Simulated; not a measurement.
# CuSe: the cost of one run

Method: DFT PBE+U (U = 5 eV, J = 0.9 eV on Cu d), plane waves, PAW.

### 1 Starting point

Symmetry: P-6m2, No. 187, hexagonal system. Conventional cell: a = 3.609 Å, b = 3.609 Å, c = 3.522 Å, α = 90.00°, β = 90.00°, γ = 120.00°. Cu (site symmetry -6m2) is surrounded by 6 Se at 2.73 Å. Se (site symmetry -6m2) has 6 Cu at 2.73 Å in its first shell of neighbours.

Coordinates:

```
CELL_PARAMETERS angstrom
3.60866 0.00000 0.00000
-1.80433 3.12519 0.00000
0.00000 0.00000 3.52187
ATOMIC_POSITIONS crystal
Cu 0.00000 0.00000 0.00000
Se 0.66667 0.33333 0.50000
```

Magnetic order typed: ferromagnetic.

### 2 From atoms, symmetry kept, no search

Contents of input.yaml:

```yaml
crystal:
  lattice:
    - [3.60865777, 0.0, 0.0]
    - [-1.80432888, 3.1251893, 0.0]
    - [0.0, 0.0, 3.52187119]
  atoms:
    - { symbol: Cu, position: [0.0, 0.0, 0.0], spin: 1.0 }
    - { symbol: Se, position: [0.6666666667, 0.3333333333, 0.5] }
basis:
  ecutwfc: 420
  ecutrho_ratio: 4
kpoints:
  mp_grid: { grid: [6, 6, 5] }
hamiltonian:
  xc: pbe
  hubbard: { sites: [{ site: 0, l: d, u: 5.0, j: 0.9 }] }
scf:
  occupations: { method: gaussian, width: 0.05 }
  lower_state_search: "off"
  max_iter: 150
output:
  forces: true
  stress: true
  eigenvalues: true
  populations: true
  hubbard: { sites: [{ site: 0, l: d }] }
magnetization:
  spin_polarized: true
```

Command:

```sh
$ dft run input.yaml --threads 2 --pin off --max-ram 3072MiB --backend cpu --events-out ev --progress --plain --runs-dir out
```

What time and memory should one allow on 2 threads of Arm Neoverse N1, shared host?

About 9.4 s, with a peak of 0.34 GiB.
